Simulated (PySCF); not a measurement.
# SiAs: changing the method

Starting from one script, swap the method and compare what comes out for SiAs.

Computed with PySCF 2.14.0. Level: each script names its method and basis.

1 further run of the same task is left out (it didn't finish).

### 1 The system as given

SiAs: 2 atoms, charge 0, spin multiplicity 2.


### 2 Base script

input.py reads:

```python
from pyscf import gto, scf, mcscf

mol = gto.M(
    atom='Si 0 0 0; As 0 0 2.633',
    basis='minao',
    charge=0,
    spin=1,
    verbose=4,
)
mf = scf.ROHF(mol)
mf = mf.density_fit(auxbasis='def2-universal-jkfit')
mf.kernel()
mc = mcscf.CASSCF(mf, 4, 5)
mc.kernel()
mc.analyze()
mf.dip_moment()
print('orbital energies (hartree):', mf.mo_energy[..., max(0, mol.nelec[1]-3):mol.nelec[0]+3].round(4))
```

Command:

```
> python input.py
```

The log of this run is left out.

In short: E(SCF) = -2523.042181 Eh, 15 cycles, E(CAS) − E(SCF) = -0.04991 Eh, μ = 1.62 D (of the SCF density).

The bond length is a typed value, not an optimised one.

### 3 RHF

Variant 1 changes SCF type: ROHF → RHF.

input.py: that of step 2 with these lines changed.

```diff
@@ -9,3 +9,3 @@
 )
-mf = scf.ROHF(mol)
+mf = scf.RHF(mol)
 mf = mf.density_fit(auxbasis='def2-universal-jkfit')
```

Command:

```
> python input.py
```

What it wrote:

```text
PySCF version 2.14.0

[INPUT] verbose = 4
[INPUT] num. atoms = 2
[INPUT] num. electrons = 47
[INPUT] charge = 0
[INPUT] spin (= nelec alpha-beta = 2S) = 1
[INPUT] symmetry False subgroup None
[INPUT] Mole.unit = angstrom
[INPUT] Symbol           X                Y                Z      unit          X                Y                Z       unit  Magmom
[INPUT]  1 Si     0.000000000000   0.000000000000   0.000000000000 AA    0.000000000000   0.000000000000   0.000000000000 Bohr   0.0
[INPUT]  2 As     0.000000000000   0.000000000000   2.633000000000 AA    0.000000000000   0.000000000000   4.975648885980 Bohr   0.0

nuclear repulsion = 92.8522109551994
number of shells = 5
number of NR pGTOs = 141
number of NR cGTOs = 27
basis = minao
ecp = {}

******** <class 'pyscf.df.df_jk.DFROHF'> ********
method = DFROHF
initial guess = minao
damping factor = 0
level_shift factor = 0
DIIS = <class 'pyscf.scf.diis.CDIIS'>
diis_start_cycle = 1
diis_space = 8
diis_damp = 0
SCF conv_tol = 1e-09
SCF conv_tol_grad = None
SCF max_cycles = 50
direct_scf = False
num. doubly occ = 23  num. singly occ = 1
Set gradient conv threshold to 3.16228e-05
******** <class 'pyscf.df.df.DF'> ********
auxbasis = def2-universal-jkfit
init E= -2521.99217161381
  HOMO = -0.18947410275183  LUMO = -0.0446749288323111  gap/eV = 3.94019
cycle= 1 E= -2522.98363439827  delta_E= -0.991  |g|= 0.247  |ddm|= 1.47
  HOMO = -0.128802499074832  LUMO = -0.0267777998987725  gap/eV = 2.77623
cycle= 2 E= -2522.8855188759  delta_E= 0.0981  |g|= 0.44  |ddm|= 1.21
  HOMO = -0.140821118331156  LUMO = -0.0141194708239009  gap/eV = 3.44773
cycle= 3 E= -2523.03603868695  delta_E= -0.151  |g|= 0.0151  |ddm|= 0.756
  HOMO = -0.16751364381141  LUMO = -0.00804866644787369  gap/eV = 4.33926
cycle= 4 E= -2523.03738957058  delta_E= -0.00135  |g|= 0.0259  |ddm|= 0.113
  HOMO = -0.160913305917144  LUMO = -0.0104717950190189  gap/eV = 4.09372
cycle= 5 E= -2523.03866699539  delta_E= -0.00128  |g|= 0.0231  |ddm|= 0.0837
  HOMO = -0.155195259718084  LUMO = -0.0147993934666267  gap/eV = 3.82037
cycle= 6 E= -2523.04150969382  delta_E= -0.00284  |g|= 0.0102  |ddm|= 0.406
  HOMO = -0.154263782221238  LUMO = -0.0110639346531408  gap/eV = 3.89667
cycle= 7 E= -2523.03998540245  delta_E= 0.00152  |g|= 0.0123  |ddm|= 0.329
  HOMO = -0.154798411611854  LUMO = -0.011171364483714  gap/eV = 3.90829
cycle= 8 E= -2523.04034934318  delta_E= -0.000364  |g|= 0.012  |ddm|= 0.0297
  HOMO = -0.154476256175211  LUMO = -0.0113745631093497  gap/eV = 3.89400
cycle= 9 E= -2523.04094573801  delta_E= -0.000596  |g|= 0.0109  |ddm|= 0.0518
  HOMO = -0.161398511779331  LUMO = -0.0105540648527282  gap/eV = 4.10469
cycle= 10 E= -2523.04081128171  delta_E= 0.000134  |g|= 0.0194  |ddm|= 0.371
  HOMO = -0.158729160942869  LUMO = -0.0120547185502845  gap/eV = 3.99121
cycle= 11 E= -2523.04217105442  delta_E= -0.00136  |g|= 0.00166  |ddm|= 0.188
  HOMO = -0.158122573622079  LUMO = -0.0119500973969358  gap/eV = 3.97756
cycle= 12 E= -2523.04218065235  delta_E= -9.6e-06  |g|= 3.77e-05  |ddm|= 0.0168
  HOMO = -0.158044686023748  LUMO = -0.0119431116537082  gap/eV = 3.97563
cycle= 13 E= -2523.04218065482  delta_E= -2.48e-09  |g|= 4.38e-05  |ddm|= 9.47e-05
  HOMO = -0.158025405442648  LUMO = -0.0119449493753318  gap/eV = 3.97505
cycle= 14 E= -2523.04218066482  delta_E= -1e-08  |g|= 1.37e-05  |ddm|= 0.000392
  HOMO = -0.158029463736577  LUMO = -0.0119455382337164  gap/eV = 3.97515
cycle= 15 E= -2523.04218066548  delta_E= -6.56e-10  |g|= 2.22e-06  |ddm|= 0.000108
  HOMO = -0.158029008726086  LUMO = -0.0119456059388254  gap/eV = 3.97513
Extra cycle  E= -2523.0421806655  delta_E= -2.18e-11  |g|= 8.59e-07  |ddm|= 1.35e-05
converged SCF energy = -2523.0421806655

******** <class 'pyscf.mcscf.df.DFCASSCF'> ********
CAS (3e+2e, 4o), ncore = 21, nvir = 2
max_cycle_macro = 50
max_cycle_micro = 4
conv_tol = 1e-07
conv_tol_grad = None
orbital rotation max_stepsize = 0.02
orbital rotation threshold for CI restart = 0.01
augmented hessian ah_max_cycle = 30
augmented hessian ah_conv_tol = 1e-12
augmented hessian ah_linear dependence = 1e-14
augmented hessian ah_level shift = 1e-08
augmented hessian ah_start_tol = 2.5
augmented hessian ah_start_cycle = 3
augmented hessian ah_grad_trust_region = 3
kf_trust_region = 3
kf_interval = 4
ci_response_space = 4
ci_grad_trust_region = 3
with_dep4 0
natorb = False
canonicalization = True
sorting_mo_energy = False
ao2mo_level = 2
internal_rotation = False
******** <class 'pyscf.fci.direct_spin1.FCISolver'> ********
max. cycles = 50
conv_tol = 1e-08
davidson only = False
linear dependence = 1e-12
level shift = 0.001
max iter space = 12
nroots = 1
pspace_size = 400
spin = None
DFCASCI/DFCASSCF: density fitting for JK matrix and 2e integral transformation
CASCI E = -2523.08755823335  S^2 = 0.7500000
Set conv_tol_grad to 0.000316228
macro iter   1 ( 21 JK    4 micro), CASSCF E = -2523.09028968645  dE = -2.73145310e-03  S^2 = 0.7500000
               |grad[o]|=0.0489  |grad[c]|=0.0104  |ddm|=0.0343  |maxRot[o]|=0.157
macro iter   2 ( 21 JK    4 micro), CASSCF E = -2523.09116036893  dE = -8.70682478e-04  S^2 = 0.7500000
               |grad[o]|=0.0297  |grad[c]|=0.00551  |ddm|=0.0112  |maxRot[o]|=0.102
macro iter   3 ( 21 JK    4 micro), CASSCF E = -2523.09167762273  dE = -5.17253806e-04  S^2 = 0.7500008
               |grad[o]|=0.0205  |grad[c]|=0.00123  |ddm|=0.00767  |maxRot[o]|= 0.13
macro iter   4 ( 21 JK    4 micro), CASSCF E = -2523.09184870447  dE = -1.71081743e-04  S^2 = 0.7500005
               |grad[o]|=0.0134  |grad[c]|=0.000862  |ddm|=0.00571  |maxRot[o]|=0.0454
macro iter   5 ( 21 JK    4 micro), CASSCF E = -2523.09190755422  dE = -5.88497410e-05  S^2 = 0.7500004
               |grad[o]|=0.00877  |grad[c]|=0.000842  |ddm|=0.00465  |maxRot[o]|=0.135
macro iter   6 ( 21 JK    4 micro), CASSCF E = -2523.09198393542  dE = -7.63812036e-05  S^2 = 0.7500001
               |grad[o]|=0.00586  |grad[c]|=0.00043  |ddm|=0.00199  |maxRot[o]|=0.0747
macro iter   7 ( 21 JK    4 micro), CASSCF E = -2523.09202426602  dE = -4.03305962e-05  S^2 = 0.7500000
               |grad[o]|=0.00367  |grad[c]|=0.000603  |ddm|=0.00259  |maxRot[o]|=0.0746
macro iter   8 ( 21 JK    4 micro), CASSCF E = -2523.09199023671  dE =  3.40293050e-05  S^2 = 0.7500001
               |grad[o]|=0.00206  |grad[c]|=0.000298  |ddm|=0.00198  |maxRot[o]|=0.155
macro iter   9 ( 21 JK    4 micro), CASSCF E = -2523.09202851287  dE = -3.82761559e-05  S^2 = 0.7500000
               |grad[o]|=0.00161  |grad[c]|=0.000227  |ddm|=0.00112  |maxRot[o]|=0.0958
macro iter  10 ( 21 JK    4 micro), CASSCF E = -2523.09205731156  dE = -2.87986923e-05  S^2 = 0.7500000
               |grad[o]|=0.00118  |grad[c]|=0.000212  |ddm|=0.000272  |maxRot[o]|=0.0875
macro iter  11 ( 21 JK    4 micro), CASSCF E = -2523.09205399493  dE =  3.31662977e-06  S^2 = 0.7500000
               |grad[o]|=0.000664  |grad[c]|=0.000303  |ddm|=0.000547  |maxRot[o]|=0.0382
macro iter  12 ( 22 JK    4 micro), CASSCF E = -2523.09206521038  dE = -1.12154498e-05  S^2 = 0.7500000
               |grad[o]|=0.000507  |grad[c]|=9.99e-05  |ddm|=0.000203  |maxRot[o]|= 0.04
macro iter  13 ( 21 JK    4 micro), CASSCF E = -2523.09206376679  dE =  1.44359319e-06  S^2 = 0.7500000
               |grad[o]|=0.00035  |grad[c]|=0.000181  |ddm|=0.000473  |maxRot[o]|=0.00955
macro iter  14 ( 25 JK    4 micro), CASSCF E = -2523.09207234373  dE = -8.57694113e-06  S^2 = 0.7500000
               |grad[o]|=0.000314  |grad[c]|=5.44e-05  |ddm|=0.000164  |maxRot[o]|=0.0283
macro iter  15 ( 21 JK    4 micro), CASSCF E = -2523.09207179147  dE =  5.52260190e-07  S^2 = 0.7500000
               |grad[o]|=0.000247  |grad[c]|=0.000114  |ddm|=0.00038  |maxRot[o]|=0.00335
macro iter  16 ( 25 JK    4 micro), CASSCF E = -2523.09207879648  dE = -7.00501460e-06  S^2 = 0.7500000
               |grad[o]|=0.000232  |grad[c]|=3.67e-05  |ddm|=0.000139  |maxRot[o]|=0.0226
macro iter  17 ( 21 JK    4 micro), CASSCF E = -2523.09207855462  dE =  2.41856469e-07  S^2 = 0.7500000
               |grad[o]|=0.000201  |grad[c]|=8.64e-05  |ddm|=0.000342  |maxRot[o]|=0.00143
macro iter  18 ( 13 JK    2 micro), CASSCF E = -2523.09208489185  dE = -6.33722857e-06  S^2 = 0.7500000
               |grad[o]|=0.000194  |grad[c]|=3.61e-05  |ddm|=0.000256  |maxRot[o]|=0.0201
macro iter  19 ( 21 JK    4 micro), CASSCF E = -2523.09208478167  dE =  1.10182555e-07  S^2 = 0.7500000
               |grad[o]|=0.000185  |grad[c]|=7.43e-05  |ddm|=0.000329  |maxRot[o]|=0.000654
macro iter  20 ( 13 JK    2 micro), CASSCF E = -2523.09209080625  dE = -6.02458294e-06  S^2 = 0.7500000
               |grad[o]|=0.000181  |grad[c]|=2.87e-05  |ddm|=0.000238  |maxRot[o]|=0.019
macro iter  21 ( 11 JK    2 micro), CASSCF E = -2523.09209078383  dE =  2.24263204e-08  S^2 = 0.7500000
               |grad[o]|=0.000185  |grad[c]|=6.95e-05  |ddm|=2.87e-05  |maxRot[o]|=0.000139
1-step CASSCF converged in  21 macro (424 JK  78 micro) steps
CASSCF canonicalization
Density matrix diagonal elements [1.99735821 1.58346037 1.         0.41918141]
CASSCF energy = -2523.09209078383
CASCI E = -2523.09209078383  E(CI) = -4.24555313641849  S^2 = 0.7500000
Natural occ [1.99735821 1.59476326 1.         0.40787852]
Natural orbital (expansion on meta-Lowdin AOs) in CAS space
               #1        #2        #3        #4
0 Si 1s          0.00027   0.00000   0.00000  -0.00000
0 Si 2s         -0.01582  -0.00000  -0.00000   0.00000
0 Si 3s         -0.71565  -0.00000  -0.00000   0.00000
0 Si 2px        -0.00000  -0.00115   0.00004  -0.00035
0 Si 2py         0.00000  -0.00009  -0.00054  -0.00003
0 Si 2pz         0.00132   0.00000  -0.00000  -0.00000
0 Si 3px         0.00000   0.69297  -0.01822   0.71641
0 Si 3py        -0.00000   0.05623   0.22450   0.05813
0 Si 3pz         0.49154  -0.00000   0.00000   0.00000
1 As 1s          0.00030   0.00000   0.00000   0.00000
1 As 2s         -0.00117  -0.00000  -0.00000  -0.00000
1 As 3s         -0.01482  -0.00000  -0.00000  -0.00000
1 As 4s         -0.28084   0.00000  -0.00000  -0.00000
1 As 2px         0.00000   0.00073  -0.00008  -0.00059
1 As 2py        -0.00000   0.00006   0.00093  -0.00005
1 As 2pz        -0.00033   0.00000  -0.00000  -0.00000
1 As 3px         0.00000  -0.00486   0.00051   0.00396
1 As 3py        -0.00000  -0.00039  -0.00622   0.00032
1 As 3pz         0.00141  -0.00000   0.00000   0.00000
1 As 4px         0.00000   0.71639  -0.07879  -0.69296
1 As 4py        -0.00000   0.05813   0.97109  -0.05623
1 As 4pz        -0.40828   0.00000  -0.00000  -0.00000
1 As 3dxy       -0.00202  -0.00000  -0.00000  -0.00000
1 As 3dyz        0.00000   0.00025   0.00218  -0.00001
1 As 3dz^2       0.00599   0.00000  -0.00000   0.00000
1 As 3dxz       -0.00000   0.00304  -0.00018  -0.00013
1 As 3dx2-y2    -0.01234   0.00000  -0.00000  -0.00000
<mo_coeff-mcscf|mo_coeff-hf>  1      1        1.00000000
<mo_coeff-mcscf|mo_coeff-hf>  2      2        0.99999999
<mo_coeff-mcscf|mo_coeff-hf>  3      3        1.00000000
<mo_coeff-mcscf|mo_coeff-hf>  4      4        1.00000000
<mo_coeff-mcscf|mo_coeff-hf>  5      6        1.00000000
<mo_coeff-mcscf|mo_coeff-hf>  6      5        1.00000000
<mo_coeff-mcscf|mo_coeff-hf>  7      7        0.99999990
<mo_coeff-mcscf|mo_coeff-hf>  8      8        0.99999369
<mo_coeff-mcscf|mo_coeff-hf>  9      9        0.99999999
<mo_coeff-mcscf|mo_coeff-hf>  10     11       0.99999995
<mo_coeff-mcscf|mo_coeff-hf>  11     10       0.99999949
<mo_coeff-mcscf|mo_coeff-hf>  12     12       0.99999997
<mo_coeff-mcscf|mo_coeff-hf>  13     14       0.99999916
<mo_coeff-mcscf|mo_coeff-hf>  14     13       0.99999982
<mo_coeff-mcscf|mo_coeff-hf>  15     17       1.00000000
<mo_coeff-mcscf|mo_coeff-hf>  16     15       0.83282007
<mo_coeff-mcscf|mo_coeff-hf>  16     19       0.55346794
<mo_coeff-mcscf|mo_coeff-hf>  17     16       0.99999997
<mo_coeff-mcscf|mo_coeff-hf>  18     18       0.99999965
<mo_coeff-mcscf|mo_coeff-hf>  19     15      -0.55354125
<mo_coeff-mcscf|mo_coeff-hf>  19     19       0.83275200
<mo_coeff-mcscf|mo_coeff-hf>  20     20       0.89798757
<mo_coeff-mcscf|mo_coeff-hf>  21     21       0.82357198
<mo_coeff-mcscf|mo_coeff-hf>  21     22       0.52284716
<mo_coeff-mcscf|mo_coeff-hf>  22     21      -0.42182652
<mo_coeff-mcscf|mo_coeff-hf>  22     22       0.82061531
<mo_coeff-mcscf|mo_coeff-hf>  23     23       0.99999957
<mo_coeff-mcscf|mo_coeff-hf>  24     24       0.99768115
<mo_coeff-mcscf|mo_coeff-hf>  25     25       0.99999984
<mo_coeff-mcscf|mo_coeff-hf>  26     26       0.99768116
<mo_coeff-mcscf|mo_coeff-hf>  27     27       0.99806181
** Largest CI components **
  [alpha occ-orbitals] [beta occ-orbitals]            CI coefficient
  [0 1 2]              [0 1]                           0.857637268085
  [0 1 2]              [0 3]                           0.238536602422
  [0 1 3]              [0 2]                           0.229689640023
  [0 2 3]              [0 3]                           0.391665932007
 ** Mulliken pop on meta-lowdin orthogonal AOs  **
 ** Mulliken pop  **
pop of  0 Si 1s           2.00000
pop of  0 Si 2s           2.00000
pop of  0 Si 3s           1.90973
pop of  0 Si 2px          2.00000
pop of  0 Si 2py          1.99999
pop of  0 Si 2pz          2.00000
pop of  0 Si 3px          0.97550
pop of  0 Si 3py          0.05683
pop of  0 Si 3pz          0.97252
pop of  1 As 1s           2.00000
pop of  1 As 2s           2.00000
pop of  1 As 3s           1.99999
pop of  1 As 4s           1.91703
pop of  1 As 2px          2.00000
pop of  1 As 2py          2.00000
pop of  1 As 2pz          2.00000
pop of  1 As 3px          1.99997
pop of  1 As 3py          1.99996
pop of  1 As 3pz          1.99998
pop of  1 As 4px          1.02062
pop of  1 As 4py          0.94978
pop of  1 As 4pz          1.19811
pop of  1 As 3dxy         2.00000
pop of  1 As 3dyz         1.99999
pop of  1 As 3dz^2        2.00000
pop of  1 As 3dxz         2.00000
pop of  1 As 3dx2-y2      2.00000
 ** Mulliken atomic charges  **
charge of    0Si =      0.08543
charge of    1As =     -0.08543
Mulliken spin population analysis on meta-Lowdin AOs:
 ** Mulliken pop on meta-lowdin orthogonal AOs  **
 ** Mulliken pop  **
pop of  0 Si 1s          -0.00000
pop of  0 Si 2s          -0.00000
pop of  0 Si 3s           0.00000
pop of  0 Si 2px         -0.00000
pop of  0 Si 2py          0.00000
pop of  0 Si 2pz         -0.00000
pop of  0 Si 3px         -0.23775
pop of  0 Si 3py          0.04351
pop of  0 Si 3pz          0.00000
pop of  1 As 1s          -0.00000
pop of  1 As 2s          -0.00000
pop of  1 As 3s          -0.00000
pop of  1 As 4s           0.00000
pop of  1 As 2px          0.00000
pop of  1 As 2py          0.00000
pop of  1 As 2pz          0.00000
pop of  1 As 3px          0.00001
pop of  1 As 3py          0.00003
pop of  1 As 3pz          0.00000
pop of  1 As 4px          0.34841
pop of  1 As 4py          0.84577
pop of  1 As 4pz          0.00000
pop of  1 As 3dxy        -0.00000
pop of  1 As 3dyz         0.00000
pop of  1 As 3dz^2       -0.00000
pop of  1 As 3dxz         0.00000
pop of  1 As 3dx2-y2     -0.00000
 ** Mulliken atomic charges  **
charge of    0Si =     14.19423
charge of    1As =     31.80577
spop of 0 Si 1s        -0.00000
spop of 0 Si 2s        -0.00000
spop of 0 Si 3s         0.00000
spop of 0 Si 2px       -0.00000
spop of 0 Si 2py        0.00000
spop of 0 Si 2pz       -0.00000
spop of 0 Si 3px       -0.23775
spop of 0 Si 3py        0.04351
spop of 0 Si 3pz        0.00000
spop of 1 As 1s        -0.00000
spop of 1 As 2s        -0.00000
spop of 1 As 3s        -0.00000
spop of 1 As 4s         0.00000
spop of 1 As 2px        0.00000
spop of 1 As 2py        0.00000
spop of 1 As 2pz        0.00000
spop of 1 As 3px        0.00001
spop of 1 As 3py        0.00003
spop of 1 As 3pz        0.00000
spop of 1 As 4px        0.34841
spop of 1 As 4py        0.84577
spop of 1 As 4pz        0.00000
spop of 1 As 3dxy      -0.00000
spop of 1 As 3dyz       0.00000
spop of 1 As 3dz^2     -0.00000
spop of 1 As 3dxz       0.00000
spop of 1 As 3dx2-y2   -0.00000
Mulliken atomic spins:
spin of  0Si =     -0.19423
spin of  1As =      1.19423
Dipole moment(X, Y, Z, Debye):  0.00000, -0.00000, -1.62245
orbital energies (hartree): [-0.5625 -0.31   -0.2729 -0.158  -0.0119  0.003   0.1164]
```

Run time: 6.2 s. Hardware: 1 thread, shared host.

This run: E(SCF) = -2523.042181 Eh (no change), 15 cycles, E(CAS) − E(SCF) = -0.04991 Eh, μ = 1.62 D (of the SCF density).

For an open shell PySCF turns the restricted class into the restricted open-shell one, so both scripts run the same method.

Natural occupations of the active orbitals: 2.00, 1.59, 1.00, 0.41. 2 lie more than 0.1 from a whole number, so several configurations matter.

### 4 Stability test (UHF)

Variant 2 changes step after the SCF: casscf → stability; SCF type: ROHF → UHF.

input.py reads:

```python
from pyscf import gto, scf

mol = gto.M(
    atom='Si 0 0 0; As 0 0 2.633',
    basis='minao',
    charge=0,
    spin=1,
    verbose=4,
)
mf = scf.UHF(mol)
mf = mf.density_fit(auxbasis='def2-universal-jkfit')
mf.kernel()
mf.stability(internal=True, external=True)
mf.dip_moment()
print('orbital energies (hartree):', [e[max(0, n-3):n+3].round(4) for e, n in zip(mf.mo_energy, mol.nelec)])
```

Command:

```
> python input.py
```

What it wrote:

```text
PySCF version 2.14.0

[INPUT] verbose = 4
[INPUT] num. atoms = 2
[INPUT] num. electrons = 47
[INPUT] charge = 0
[INPUT] spin (= nelec alpha-beta = 2S) = 1
[INPUT] symmetry False subgroup None
[INPUT] Mole.unit = angstrom
[INPUT] Symbol           X                Y                Z      unit          X                Y                Z       unit  Magmom
[INPUT]  1 Si     0.000000000000   0.000000000000   0.000000000000 AA    0.000000000000   0.000000000000   0.000000000000 Bohr   0.0
[INPUT]  2 As     0.000000000000   0.000000000000   2.633000000000 AA    0.000000000000   0.000000000000   4.975648885980 Bohr   0.0

nuclear repulsion = 92.8522109551994
number of shells = 5
number of NR pGTOs = 141
number of NR cGTOs = 27
basis = minao
ecp = {}

******** <class 'pyscf.df.df_jk.DFUHF'> ********
method = DFUHF
initial guess = minao
damping factor = 0
level_shift factor = 0
DIIS = <class 'pyscf.scf.diis.CDIIS'>
diis_start_cycle = 1
diis_space = 8
diis_damp = 0
SCF conv_tol = 1e-09
SCF conv_tol_grad = None
SCF max_cycles = 50
direct_scf = False
number electrons alpha = 24  beta = 23
Set gradient conv threshold to 3.16228e-05
******** <class 'pyscf.df.df.DF'> ********
auxbasis = def2-universal-jkfit
init E= -2521.99217161381
[... the frontier-level lines of each cycle are left out ...]

cycle= 1 E= -2522.98363439827  delta_E= -0.991  |g|= 0.179  |ddm|= 1.47
cycle= 2 E= -2522.95745432363  delta_E= 0.0262  |g|= 0.243  |ddm|= 1.01
cycle= 3 E= -2523.0389606612  delta_E= -0.0815  |g|= 0.0156  |ddm|= 0.536
cycle= 4 E= -2523.04093248312  delta_E= -0.00197  |g|= 0.0165  |ddm|= 0.0982
cycle= 5 E= -2523.03795624199  delta_E= 0.00298  |g|= 0.0136  |ddm|= 0.166
cycle= 6 E= -2523.03782955531  delta_E= 0.000127  |g|= 0.0126  |ddm|= 0.0364
cycle= 7 E= -2523.04026447178  delta_E= -0.00243  |g|= 0.0094  |ddm|= 0.189
cycle= 8 E= -2523.04160072061  delta_E= -0.00134  |g|= 0.0158  |ddm|= 0.266
cycle= 9 E= -2523.04104732589  delta_E= 0.000553  |g|= 0.0111  |ddm|= 0.198
cycle= 10 E= -2523.04218026646  delta_E= -0.00113  |g|= 0.00182  |ddm|= 0.169
cycle= 11 E= -2523.04187267658  delta_E= 0.000308  |g|= 0.00879  |ddm|= 0.143
cycle= 12 E= -2523.0421915641  delta_E= -0.000319  |g|= 0.00261  |ddm|= 0.0627
cycle= 13 E= -2523.04217190864  delta_E= 1.97e-05  |g|= 0.00331  |ddm|= 0.00788
cycle= 14 E= -2523.04222891458  delta_E= -5.7e-05  |g|= 0.000841  |ddm|= 0.0297
cycle= 15 E= -2523.0422340562  delta_E= -5.14e-06  |g|= 9.81e-05  |ddm|= 0.0133
cycle= 16 E= -2523.04223272778  delta_E= 1.33e-06  |g|= 0.000538  |ddm|= 0.00467
cycle= 17 E= -2523.04223396585  delta_E= -1.24e-06  |g|= 0.00015  |ddm|= 0.00744
cycle= 18 E= -2523.0422340688  delta_E= -1.03e-07  |g|= 1.73e-06  |ddm|= 0.00157
cycle= 19 E= -2523.04223406881  delta_E= -1.05e-11  |g|= 1.05e-06  |ddm|= 3.08e-05
Extra cycle  E= -2523.04223406881  delta_E= -3.64e-12  |g|= 8.98e-07  |ddm|= 5.21e-06
converged SCF energy = -2523.04223406881  <S^2> = 0.77508956  2S+1 = 2.0249341
uhf_internal: lowest eigs of H = [-2.11149618e-01 -4.39729701e-02  9.84292584e-05]
<class 'pyscf.df.df_jk.DFUHF'> wavefunction has an internal instability
uhf_real2complex: lowest eigs of H = [0.00337354 0.01216668 0.01943884]
<class 'pyscf.df.df_jk.DFUHF'> wavefunction is stable in the real -> complex stability analysis
uhf_external: lowest eigs of H = [-0.11064382 -0.02248769 -0.00137808]
<class 'pyscf.df.df_jk.DFUHF'> wavefunction has an UHF/UKS -> GHF/GKS instability
Dipole moment(X, Y, Z, Debye):  0.00000, -0.00000, -1.61825
orbital energies (hartree): [array([-0.3384, -0.317 , -0.2769, -0.0175, -0.0125,  0.1094]), array([-0.5507, -0.3041, -0.2691, -0.0307, -0.0057,  0.0717])]
```

It took 1.8 s on 1 thread, shared host.

Outcome: E(SCF) = -2523.042234 Eh (-0.0015 eV from the base), ⟨S²⟩ = 0.775, μ = 1.62 D, internal unstable; real -> complex stable; UHF/UKS -> GHF/GKS unstable.

A lower solution of the same kind exists, so this energy is an upper bound.

(Continued in part 2 of 3.)
